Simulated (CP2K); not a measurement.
**CHClGaN (SMILES N#[C][GaH][Cl]): IPEA1-xTB**

What is the vertical ionisation energy of CHClGaN at IPEA1-xTB? 

Program for the calculation: CP2K 2026.2.

1 further run of the same task is left out (set aside as unsound or not needed).

### 1 The molecule

The species is CHClGaN (5 atoms), meant as a singlet with charge 0. As SMILES, `N#[C][GaH][Cl]`. The shape comes from GFN2-xTB, which is rough for such elements, and wasn't checked as a minimum.

Bond lengths: N1–C2 1.148 Å, C2–Ga3 2.000 Å, Ga3–Cl4 2.068 Å, Ga3–H5 1.562 Å. Angles: N1–C2–Ga3 179.3°, C2–Ga3–Cl4 119.3°, C2–Ga3–H5 113.3°, Cl4–Ga3–H5 127.4°.

### 2 Energy and gradient at IPEA1-xTB

The input, molecule.inp:

```
&global
  project molecule
  run_type ENERGY_FORCE
  print_level MEDIUM
&end

&force_eval
  method QUICKSTEP
  &dft
    &qs
      method XTB
      eps_default 1.0E-10
      &xtb
        gfn_type TBLITE
        &tblite
          method IPEA1
        &end
        check_atomic_charges F
      &end
    &end
    # no periodic images
    &poisson
      periodic NONE
      poisson_solver ANALYTIC
    &end
    &scf
      scf_guess ATOMIC
      eps_scf 1.0E-07
      max_scf 150
      added_mos 4
      &diagonalization
        algorithm STANDARD
      &end
      &mixing
        method DIRECT_P_MIXING
        alpha 0.4
      &end
    &end
    &print
      &moments
        periodic F
        reference COM
        max_moment 1
      &end
      &mo ON
        energies T
        occupation_numbers T
        ndigits 6
        &each
          qs_scf 0
        &end
        add_last NUMERIC
      &end
      &hirshfeld OFF
      &end
    &end
  &end
  # atoms, cell and kinds
  &subsys
    &cell
      abc 13.4 13.4 12.7
      periodic NONE
    &end
    &coord
      UNIT bohr
      N      2.4989927    -2.7667102     2.7300495
      C      1.3802749    -1.4252692     1.4435618
      Ga    -0.5936953     0.9221486    -0.7633360
      Cl    -3.9493197    -0.3059089    -2.3446777
      H      0.6637663     3.5757398    -1.0655977
    &end
    &topology
      &center_coordinates
      &end
    &end
  &end
  &print
    &forces ON
    &end
  &end
&end
```

Started as:

```console
$ OMP_NUM_THREADS=1 cp2k.psmp -i molecule.inp > molecule.out 2>&1
```

What it wrote:

```text
CP2K| version string:                                       CP2K version 2026.2
[...]
 GLOBAL| Method name                                                        CP2K
[...]
 GLOBAL| Run type                                                   ENERGY_FORCE
[...]
                             - Atoms:                                          5
[...]
                             - Spherical basis functions:                     30
[...]
 Number of electrons:                                                         20
[...]
  *** SCF run converged in    20 steps ***
[...]
  Fermi energy:                                                -0.30979414877259
[...]
 TB_DIPOLE| Moment [Debye]         -0.37963917       1.65125874      -0.93995131
 TB_DIPOLE| Derivative [a.u.]       0.00000000       0.00000000       0.00000000
[...]
 ENERGY| Total FORCE_EVAL ( QS ) energy [hartree]            -12.597543935758068
 FORCES| Atomic forces [hartree/bohr]
 FORCES|   Atom     x               y               z               |f|
 FORCES|      1  5.05461505E-03 -1.90473242E-03  3.74760033E-03   6.57431724E-03
 FORCES|      2 -1.54336579E-02  2.57962270E-03 -1.03896719E-02   1.87829053E-02
 FORCES|      3  3.21738824E-02  1.93645832E-02  1.20737614E-02   3.94451709E-02
 FORCES|      4 -8.97006750E-03 -4.45798138E-03 -3.77345620E-03   1.07039563E-02
 FORCES|      5 -1.28247721E-02 -1.55814921E-02 -1.65823364E-03   2.02486398E-02
 FORCES| Sum     1.61329283E-16  3.50414142E-16  1.00397121E-16
 FORCES| Total atomic force                                       3.98618603E-16
[...]
```

Wall time 1.3 s (1 thread of AMD EPYC 7R43 (Zen 3), shared host); peak memory 0.19 GiB.

### 3 The doublet cation

The input, job.inp:

```
&FORCE_EVAL
    METHOD QS
    &DFT
        CHARGE 1
        MULTIPLICITY 2
        LSD T
        &QS
            METHOD XTB
            EPS_DEFAULT 1.0E-10
            &XTB
                GFN_TYPE TBLITE
                &TBLITE
                    METHOD IPEA1
                &END TBLITE
                CHECK_ATOMIC_CHARGES F
            &END XTB
        &END QS
        &POISSON
            PERIODIC NONE
            POISSON_SOLVER ANALYTIC
        &END POISSON
        &SCF
            SCF_GUESS ATOMIC
            EPS_SCF 1.0E-07
            MAX_SCF 150
            ADDED_MOS 4
            &DIAGONALIZATION
                ALGORITHM STANDARD
            &END DIAGONALIZATION
            &MIXING
                METHOD DIRECT_P_MIXING
                ALPHA 0.4
            &END MIXING
            &SMEAR ON
                METHOD FERMI_DIRAC
                ELECTRONIC_TEMPERATURE [K] 300
            &END SMEAR
        &END SCF
        &PRINT
            &MOMENTS
                PERIODIC F
                REFERENCE COM
                MAX_MOMENT 1
            &END MOMENTS
            &MO ON
                ENERGIES T
                OCCUPATION_NUMBERS T
                NDIGITS 6
                &EACH
                    QS_SCF 0
                &END EACH
                ADD_LAST NUMERIC
            &END MO
            &HIRSHFELD OFF
            &END HIRSHFELD
        &END PRINT
    &END DFT
    &SUBSYS
        &CELL
            ABC 13.4 13.4 12.7
            PERIODIC NONE
        &END CELL
        &COORD
            UNIT bohr
            N      2.4989927    -2.7667102     2.7300495
            C      1.3802749    -1.4252692     1.4435618
            Ga    -0.5936953     0.9221486    -0.7633360
            Cl    -3.9493197    -0.3059089    -2.3446777
            H      0.6637663     3.5757398    -1.0655977
        &END COORD
        &TOPOLOGY
            &CENTER_COORDINATES
            &END CENTER_COORDINATES
        &END TOPOLOGY
    &END SUBSYS
    &PRINT
        &FORCES ON
        &END FORCES
    &END PRINT
&END FORCE_EVAL

&GLOBAL
    PROJECT job
    RUN_TYPE ENERGY_FORCE
    PRINT_LEVEL MEDIUM
&END GLOBAL
```

Started as:

```console
$ OMP_NUM_THREADS=1 cp2k.psmp -i job.inp > job.out 2>&1
```

What it wrote:

```text
CP2K| version string:                                       CP2K version 2026.2
[...]
 GLOBAL| Method name                                                        CP2K
[...]
 GLOBAL| Run type                                                   ENERGY_FORCE
[...]
                             - Atoms:                                          5
[...]
                             - Spherical basis functions:                     30
[...]
 Number of electrons:                                                         10
[...]
  *** SCF run converged in    23 steps ***
[...]
  Fermi energy:                                                -0.68536018983531
[...]
 TB_DIPOLE| Moment [Debye]          0.43229375       2.07133048      -0.59389370
 TB_DIPOLE| Derivative [a.u.]       0.00000000       0.00000000       0.00000000
[...]
 ENERGY| Total FORCE_EVAL ( QS ) energy [hartree]            -12.012150740295917
 FORCES| Atomic forces [hartree/bohr]
 FORCES|   Atom     x               y               z               |f|
 FORCES|      1 -1.29118133E-02  1.50925849E-02 -1.49493670E-02   2.48592963E-02
 FORCES|      2  7.70265501E-03 -1.24038898E-02  1.07063827E-02   1.81056346E-02
 FORCES|      3  2.05468615E-02  1.16546970E-02  7.96770673E-03   2.49296977E-02
 FORCES|      4 -8.75986838E-03 -4.05276676E-03 -3.79722957E-03   1.03720376E-02
 FORCES|      5 -6.57783484E-03 -1.02906253E-02  7.25071006E-05   1.22135228E-02
 FORCES| Sum    -5.39499001E-16 -6.21031004E-16  3.99989286E-16
 FORCES| Total atomic force                                       9.14729528E-16
[...]
```

Run time: 1.3 s. Hardware: 1 thread of AMD EPYC 7R43 (Zen 3), shared host; peak memory 0.18 GiB.

### 4 Outcome

At IPEA1-xTB:

```
                                                  quantity         value
                             singlet CHClGaN: total energy  -12.59754 Eh
singlet CHClGaN: dipole moment (from atomic charges alone)        1.94 D
                              singlet CHClGaN: HOMO energy     -13.45 eV
                              singlet CHClGaN: LUMO energy      -7.53 eV
                            singlet CHClGaN: HOMO–LUMO gap       5.92 eV
                 singlet CHClGaN: largest force on an atom    2.028 eV/Å
                              doublet cation: total energy  -12.01215 Eh
        doublet cation: HOMO energy (highest over α and β)     -18.82 eV
         doublet cation: LUMO energy (lowest over α and β)     -18.48 eV
                  doublet cation: largest force on an atom    1.282 eV/Å
        vertical ionisation energy (to the doublet cation)     15.929 eV
```

In words: The vertical ionisation energy comes to 15.93 eV (367 kcal/mol). The largest force (singlet CHClGaN) is 2.03 eV/Å: the shape isn't a stationary point for this species at this level. No empirical shift is applied, and without it xTB methods put this difference several eV too high. The dipole (singlet CHClGaN) comes from point charges on the atoms alone, without atomic dipoles, so it is partial.
